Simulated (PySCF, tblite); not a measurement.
# SiBrF3: bond homolysis, part 3 of 3

tblite 0.8.0 and PySCF 2.14.0. Atoms count from 0.

## Step 20: Single point (F radical): CAM-B3LYP-D3(BJ)/def2-SVP

Geometry: atom.

The job: settings as JSON, then the geometry in Å.

```
{"job": {"kind": "sp", "xc": "CAM-B3LYP", "basis": "def2-SVP", "d3": "d3bj", "grid": 2}, "charge": 0, "multiplicity": 2}
F      0.000000     0.000000     0.000000
```

Output:

```text
coarse grid: 1088 points
cycle   1  E = -99.6033360783  dE = -1.668e-01  |g| = 8.662e-02  |ddm| = 6.348e-01
cycle   2  E = -99.6057460024  dE = -2.410e-03  |g| = 2.512e-02  |ddm| = 6.053e-02
cycle   3  E = -99.6059190979  dE = -1.731e-04  |g| = 1.426e-02  |ddm| = 2.273e-02
cycle   4  E = -99.6059863997  dE = -6.730e-05  |g| = 1.038e-03  |ddm| = 9.238e-03
cycle   5  E = -99.6059872171  dE = -8.174e-07  |g| = 1.203e-04  |ddm| = 1.359e-03
final grid: 11608 points
cycle   6  E = -99.6165573259  dE = -2.474e-07  |g| = 5.386e-04  |ddm| = 9.507e-04
cycle   7  E = -99.6165573705  dE = -4.461e-08  |g| = 3.961e-04  |ddm| = 5.508e-04
cycle   8  E = -99.6165574199  dE = -4.942e-08  |g| = 1.049e-05  |ddm| = 2.364e-04
cycle   9  E = -99.6165574200  dE = -9.089e-11  |g| = 1.417e-06  |ddm| = 1.347e-05
converged SCF energy = -99.6165574200
```

It took 0.28 s on 1 thread of Arm Neoverse N1, shared host.

## Step 21: Single point (SiBrF2 radical): CAM-B3LYP-D3(BJ)/def2-SVP

Geometry: PBE0-D3(BJ)/def2-SVP.

The job: settings as JSON, then the geometry in Å.

```
{"job": {"kind": "sp", "xc": "CAM-B3LYP", "basis": "def2-SVP", "d3": "d3bj", "grid": 2}, "charge": 0, "multiplicity": 2}
Si    -0.076435     0.050705    -0.028210
F     -0.565040    -0.735533     1.293032
F     -0.552690    -0.840981    -1.285747
Br     2.132125     0.185538    -0.020438
```

Output:

```text
coarse grid: 24344 points
cycle   1  E = -3062.8478521007  dE = -7.256e-01  |g| = 5.577e-01  |ddm| = 1.630e+00
cycle   2  E = -3062.7778579853  dE =  6.999e-02  |g| = 7.636e-01  |ddm| = 9.756e-01
cycle   3  E = -3062.9704538004  dE = -1.926e-01  |g| = 3.316e-02  |ddm| = 5.053e-01
cycle   4  E = -3062.9712062058  dE = -7.524e-04  |g| = 1.525e-02  |ddm| = 6.948e-02
cycle   5  E = -3062.9714012023  dE = -1.950e-04  |g| = 5.918e-03  |ddm| = 3.221e-02
cycle   6  E = -3062.9714262778  dE = -2.508e-05  |g| = 1.476e-03  |ddm| = 1.211e-02
cycle   7  E = -3062.9714303095  dE = -4.032e-06  |g| = 4.478e-04  |ddm| = 6.083e-03
final grid: 48208 points
cycle   8  E = -3062.9712791469  dE = -3.715e-07  |g| = 2.702e-04  |ddm| = 1.298e-03
cycle   9  E = -3062.9712792334  dE = -8.648e-08  |g| = 2.213e-04  |ddm| = 7.311e-04
cycle  10  E = -3062.9712792614  dE = -2.801e-08  |g| = 7.961e-05  |ddm| = 2.372e-04
cycle  11  E = -3062.9712792737  dE = -1.231e-08  |g| = 4.612e-05  |ddm| = 2.675e-04
cycle  12  E = -3062.9712792768  dE = -3.050e-09  |g| = 5.536e-06  |ddm| = 1.792e-04
converged SCF energy = -3062.9712792768
```

Wall time 7.1 s (1 thread of Arm Neoverse N1, shared host).

## Step 22: Bond homolysis: CAM-B3LYP-D3(BJ)/def2-SVP

This step combines the energies above: geometries from PBE0-D3(BJ)/def2-SVP, zero-point and thermal terms from PBE0-D3(BJ)/def2-SVP.

The job: settings as JSON, then the geometry in Å.

```
{"job": {"kind": "bd", "cap": 8, "geom": {"xc": "PBE0", "basis": "def2-SVP", "d3": "d3bj", "grid": 1}, "hess": 1, "level": {"xc": "CAM-B3LYP", "basis": "def2-SVP", "d3": "d3bj"}}, "charge": 0, "multiplicity": 1}
F     -0.896791     1.358162    -0.039165
Si    -0.088986    -0.014793    -0.003208
F     -0.478666    -0.780538     1.338757
F     -0.560962    -0.902968    -1.239298
Br     2.043581     0.345984    -0.093385
```

Output (the driver's rows laid out field by field):

```text
homolysis bond by bond, CAM-B3LYP-D3(BJ)/def2-SVP // PBE0-D3(BJ)/def2-SVP

row 1
  atoms                   1 4
  elements                Si Br
  length                  2.1647
  fragments               formula F3Si, charge 0, multiplicity 2, smiles F[Si](F)F, kept yes, pieces 1, point_group C3v, largest_spin Si 0.787; formula Br, charge 0, multiplicity 2, smiles [Br], kept yes, pieces 1
  electronic              419.77
  zero_kelvin             413.84
  enthalpy                416.45
  free_energy             374.2

row 2
  atoms                   0 1
  elements                F Si
  length                  1.5934
  fragments               formula F, charge 0, multiplicity 2, smiles [F], kept yes, pieces 1; formula BrF2Si, charge 0, multiplicity 2, smiles F[Si](F)Br, kept yes, pieces 1, point_group Cs, largest_spin Si 0.725
  electronic              654.24
  zero_kelvin             644.11
  enthalpy                648.03
  free_energy             601.09
```

It took 17 s on 1 thread of Arm Neoverse N1, shared host.

Some single points behind these values are not shown above.

Dissociation energies (kJ/mol, gas phase, 298 K for the thermal columns):

```csv
bond,fragments,electronic,enthalpy,free energy
Si1–Br4,F[Si](F)F + [Br],419.8,416.4,374.2
F0–Si1,[F] + F[Si](F)Br,654.2,648.0,601.1
```

## Step 23: Single point (SiBrF3): LC-wPBE/def2-TZVP

Geometry: PBE0-D3(BJ)/def2-SVP.

The job: settings as JSON, then the geometry in Å.

```
{"job": {"kind": "sp", "xc": "LC-wPBE", "basis": "def2-TZVP", "grid": 2}, "charge": 0, "multiplicity": 1}
F     -0.896791     1.358162    -0.039165
Si    -0.088986    -0.014793    -0.003208
F     -0.478666    -0.780538     1.338757
F     -0.560962    -0.902968    -1.239298
Br     2.043581     0.345984    -0.093385
```

Output:

```text
coarse grid: 29648 points
cycle   1  E = -3162.8273187896  dE = -5.406e-01  |g| = 9.613e-01  |ddm| = 2.219e+00
cycle   2  E = -3162.8293032668  dE = -1.984e-03  |g| = 1.053e+00  |ddm| = 9.315e-01
cycle   3  E = -3162.9716603997  dE = -1.424e-01  |g| = 6.940e-02  |ddm| = 4.254e-01
cycle   4  E = -3162.9723155444  dE = -6.551e-04  |g| = 1.757e-02  |ddm| = 4.817e-02
cycle   5  E = -3162.9723870374  dE = -7.149e-05  |g| = 2.941e-03  |ddm| = 2.036e-02
cycle   6  E = -3162.9723894847  dE = -2.447e-06  |g| = 6.901e-04  |ddm| = 3.937e-03
final grid: 59816 points
cycle   7  E = -3162.9723052779  dE = -4.993e-07  |g| = 3.695e-04  |ddm| = 1.405e-03
cycle   8  E = -3162.9723053011  dE = -2.316e-08  |g| = 2.670e-04  |ddm| = 4.306e-04
cycle   9  E = -3162.9723053085  dE = -7.460e-09  |g| = 5.681e-05  |ddm| = 1.285e-04
converged SCF energy = -3162.9723053085
```

It took 18 s on 1 thread of Arm Neoverse N1, shared host; peak memory 0.59 GiB.

## Step 24: Single point (SiF3 radical): LC-wPBE/def2-TZVP

Geometry: PBE0-D3(BJ)/def2-SVP.

The job: settings as JSON, then the geometry in Å.

```
{"job": {"kind": "sp", "xc": "LC-wPBE", "basis": "def2-TZVP", "grid": 2}, "charge": 0, "multiplicity": 2}
F     -0.870360     1.377974    -0.012369
Si    -0.071301    -0.017104     0.004070
F     -0.538133    -0.832492     1.308711
F     -0.526275    -0.858284    -1.288401
```

Output:

```text
coarse grid: 4888 points
cycle   1  E = -588.9003968211  dE =  2.416e-01  |g| = 6.217e-01  |ddm| = 1.388e+00
cycle   2  E = -588.8987294670  dE =  1.667e-03  |g| = 7.235e-01  |ddm| = 6.742e-01
cycle   3  E = -589.0366344801  dE = -1.379e-01  |g| = 3.560e-02  |ddm| = 2.764e-01
cycle   4  E = -589.0379078964  dE = -1.273e-03  |g| = 1.363e-02  |ddm| = 7.794e-02
cycle   5  E = -589.0381776690  dE = -2.698e-04  |g| = 4.553e-03  |ddm| = 4.393e-02
cycle   6  E = -589.0382060282  dE = -2.836e-05  |g| = 1.253e-03  |ddm| = 1.371e-02
cycle   7  E = -589.0382085926  dE = -2.564e-06  |g| = 3.707e-04  |ddm| = 3.806e-03
final grid: 46744 points
cycle   8  E = -589.0574973709  dE = -7.165e-05  |g| = 6.575e-03  |ddm| = 1.493e-02
cycle   9  E = -589.0574988613  dE = -1.490e-06  |g| = 5.458e-03  |ddm| = 3.563e-03
cycle  10  E = -589.0575052928  dE = -6.431e-06  |g| = 9.502e-04  |ddm| = 1.980e-03
cycle  11  E = -589.0575055494  dE = -2.566e-07  |g| = 9.948e-05  |ddm| = 4.080e-04
cycle  12  E = -589.0575055869  dE = -3.751e-08  |g| = 3.637e-05  |ddm| = 1.154e-04
cycle  13  E = -589.0575055882  dE = -1.315e-09  |g| = 2.979e-05  |ddm| = 5.119e-05
converged SCF energy = -589.0575055882
```

Run time: 11 s. Hardware: 1 thread of Arm Neoverse N1, shared host.

## Step 25: Single point (F radical): LC-wPBE/def2-TZVP

Geometry: atom.

The job: settings as JSON, then the geometry in Å.

```
{"job": {"kind": "sp", "xc": "LC-wPBE", "basis": "def2-TZVP", "grid": 2}, "charge": 0, "multiplicity": 2}
F      0.000000     0.000000     0.000000
```

Output:

```text
coarse grid: 1088 points
cycle   1  E = -99.7045422483  dE = -1.871e-01  |g| = 1.246e-01  |ddm| = 4.771e-01
cycle   2  E = -99.7082767152  dE = -3.734e-03  |g| = 2.231e-02  |ddm| = 4.402e-02
cycle   3  E = -99.7084701796  dE = -1.935e-04  |g| = 1.099e-02  |ddm| = 1.557e-02
cycle   4  E = -99.7085095873  dE = -3.941e-05  |g| = 2.714e-03  |ddm| = 5.139e-03
cycle   5  E = -99.7085134774  dE = -3.890e-06  |g| = 3.775e-04  |ddm| = 2.254e-03
final grid: 11608 points
cycle   6  E = -99.7146156035  dE = -6.896e-06  |g| = 1.265e-03  |ddm| = 4.324e-03
cycle   7  E = -99.7146150902  dE =  5.133e-07  |g| = 7.248e-04  |ddm| = 6.144e-04
cycle   8  E = -99.7146152074  dE = -1.172e-07  |g| = 9.393e-05  |ddm| = 2.877e-04
cycle   9  E = -99.7146152101  dE = -2.709e-09  |g| = 1.097e-05  |ddm| = 4.303e-05
converged SCF energy = -99.7146152101
```

It took 0.43 s on 1 thread of Arm Neoverse N1, shared host.

## Step 26: Single point (SiBrF2 radical): LC-wPBE/def2-TZVP

Geometry: PBE0-D3(BJ)/def2-SVP.

The job: settings as JSON, then the geometry in Å.

```
{"job": {"kind": "sp", "xc": "LC-wPBE", "basis": "def2-TZVP", "grid": 2}, "charge": 0, "multiplicity": 2}
Si    -0.076435     0.050705    -0.028210
F     -0.565040    -0.735533     1.293032
F     -0.552690    -0.840981    -1.285747
Br     2.132125     0.185538    -0.020438
```

Output:

```text
coarse grid: 24344 points
cycle   1  E = -3062.8811780199  dE = -7.558e-01  |g| = 5.966e-01  |ddm| = 1.482e+00
cycle   2  E = -3062.8769996022  dE =  4.178e-03  |g| = 6.893e-01  |ddm| = 6.778e-01
cycle   3  E = -3063.0038525928  dE = -1.269e-01  |g| = 5.621e-02  |ddm| = 2.768e-01
cycle   4  E = -3063.0054785469  dE = -1.626e-03  |g| = 1.836e-02  |ddm| = 6.992e-02
cycle   5  E = -3063.0059859243  dE = -5.074e-04  |g| = 5.637e-03  |ddm| = 5.809e-02
cycle   6  E = -3063.0060520908  dE = -6.617e-05  |g| = 1.928e-03  |ddm| = 2.134e-02
cycle   7  E = -3063.0060614487  dE = -9.358e-06  |g| = 7.419e-04  |ddm| = 7.320e-03
final grid: 48208 points
cycle   8  E = -3063.0060463927  dE = -1.175e-06  |g| = 5.803e-04  |ddm| = 1.610e-03
cycle   9  E = -3063.0060467730  dE = -3.803e-07  |g| = 5.083e-04  |ddm| = 9.369e-04
cycle  10  E = -3063.0060469038  dE = -1.307e-07  |g| = 1.971e-04  |ddm| = 3.601e-04
cycle  11  E = -3063.0060470197  dE = -1.160e-07  |g| = 8.593e-05  |ddm| = 8.281e-04
cycle  12  E = -3063.0060470284  dE = -8.660e-09  |g| = 1.642e-05  |ddm| = 2.164e-04
converged SCF energy = -3063.0060470284
```

Run time: 20 s. Hardware: 1 thread of Arm Neoverse N1, shared host.

## Step 27: Bond homolysis: LC-wPBE/def2-TZVP

This step combines the energies above: geometries from PBE0-D3(BJ)/def2-SVP, zero-point and thermal terms from PBE0-D3(BJ)/def2-SVP.

The job: settings as JSON, then the geometry in Å.

```
{"job": {"kind": "bd", "cap": 8, "geom": {"xc": "PBE0", "basis": "def2-SVP", "d3": "d3bj", "grid": 1}, "hess": 1, "level": {"xc": "LC-wPBE", "basis": "def2-TZVP"}}, "charge": 0, "multiplicity": 1}
F     -0.896791     1.358162    -0.039165
Si    -0.088986    -0.014793    -0.003208
F     -0.478666    -0.780538     1.338757
F     -0.560962    -0.902968    -1.239298
Br     2.043581     0.345984    -0.093385
```

Output (the driver's rows laid out field by field):

```text
homolysis bond by bond, LC-wPBE/def2-TZVP // PBE0-D3(BJ)/def2-SVP

row 1
  atoms                   1 4
  elements                Si Br
  length                  2.1647
  fragments               formula F3Si, charge 0, multiplicity 2, smiles F[Si](F)F, kept yes, pieces 1, point_group C3v, largest_spin Si 0.815; formula Br, charge 0, multiplicity 2, smiles [Br], kept yes, pieces 1
  electronic              412.01
  zero_kelvin             406.07
  enthalpy                408.68
  free_energy             366.44

row 2
  atoms                   0 1
  elements                F Si
  length                  1.5934
  fragments               formula F, charge 0, multiplicity 2, smiles [F], kept yes, pieces 1; formula BrF2Si, charge 0, multiplicity 2, smiles F[Si](F)Br, kept yes, pieces 1, point_group Cs, largest_spin Si 0.756
  electronic              660.69
  zero_kelvin             650.56
  enthalpy                654.48
  free_energy             607.54
```

It took 51 s on 1 thread of Arm Neoverse N1, shared host.

Some single points behind these values are not shown above.

Dissociation energies (kJ/mol, gas phase, 298 K for the thermal columns):

```csv
bond,fragments,electronic,enthalpy,free energy
Si1–Br4,F[Si](F)F + [Br],412.0,408.7,366.4
F0–Si1,[F] + F[Si](F)Br,660.7,654.5,607.5
```

## Step 28: Summary of results

The summary covers parts 1 to 3.

| quantity | value |
| --- | --- |
| strongest single infrared mode (GFN2-xTB) | 977 cm⁻¹, 262 km/mol |
| zero-point energy (GFN2-xTB) | 6.2 kcal/mol |
| point group | C3v |
| rotational constants (main isotopes) | 3.99, 1.51, 1.51 GHz |
| bond enthalpy (ΔH), Si1–Br4 (M06-2X/def2-TZVP) | 413.7 kJ/mol |
| bond enthalpy (ΔH), F0–Si1 (M06-2X/def2-TZVP) | 661.4 kJ/mol |
| bond enthalpy (ΔH), Si1–Br4 (CAM-B3LYP-D3(BJ)/def2-SVP) | 416.4 kJ/mol |
| bond enthalpy (ΔH), F0–Si1 (CAM-B3LYP-D3(BJ)/def2-SVP) | 648.0 kJ/mol |
| bond enthalpy (ΔH), Si1–Br4 (LC-wPBE/def2-TZVP) | 408.7 kJ/mol |
| bond enthalpy (ΔH), F0–Si1 (LC-wPBE/def2-TZVP) | 654.5 kJ/mol |

**Reading.** No mode is imaginary among the 9: a minimum at this level. GFN2-xTB is a fitted tight-binding method: band positions and strengths are rough. Its intensities can rank the bands wrongly. Relaxing lowered the energy by 0.046 eV in 8 steps; the close pair that moved most is Si1–Br4, from 2.139 to 2.165 Å (PBE0/def2-SVP). Steps that list no spin-orbit terms leave them out, which matters at and beside the heavy atoms. At M06-2X/def2-TZVP the bond enthalpy (ΔH) runs from 413.7 kJ/mol (Si1–Br4) to 661.4 kJ/mol (F0–Si1). At CAM-B3LYP-D3(BJ)/def2-SVP the bond enthalpy (ΔH) runs from 416.4 kJ/mol (Si1–Br4) to 648.0 kJ/mol (F0–Si1). At LC-wPBE/def2-TZVP the bond enthalpy (ΔH) runs from 408.7 kJ/mol (Si1–Br4) to 654.5 kJ/mol (F0–Si1).
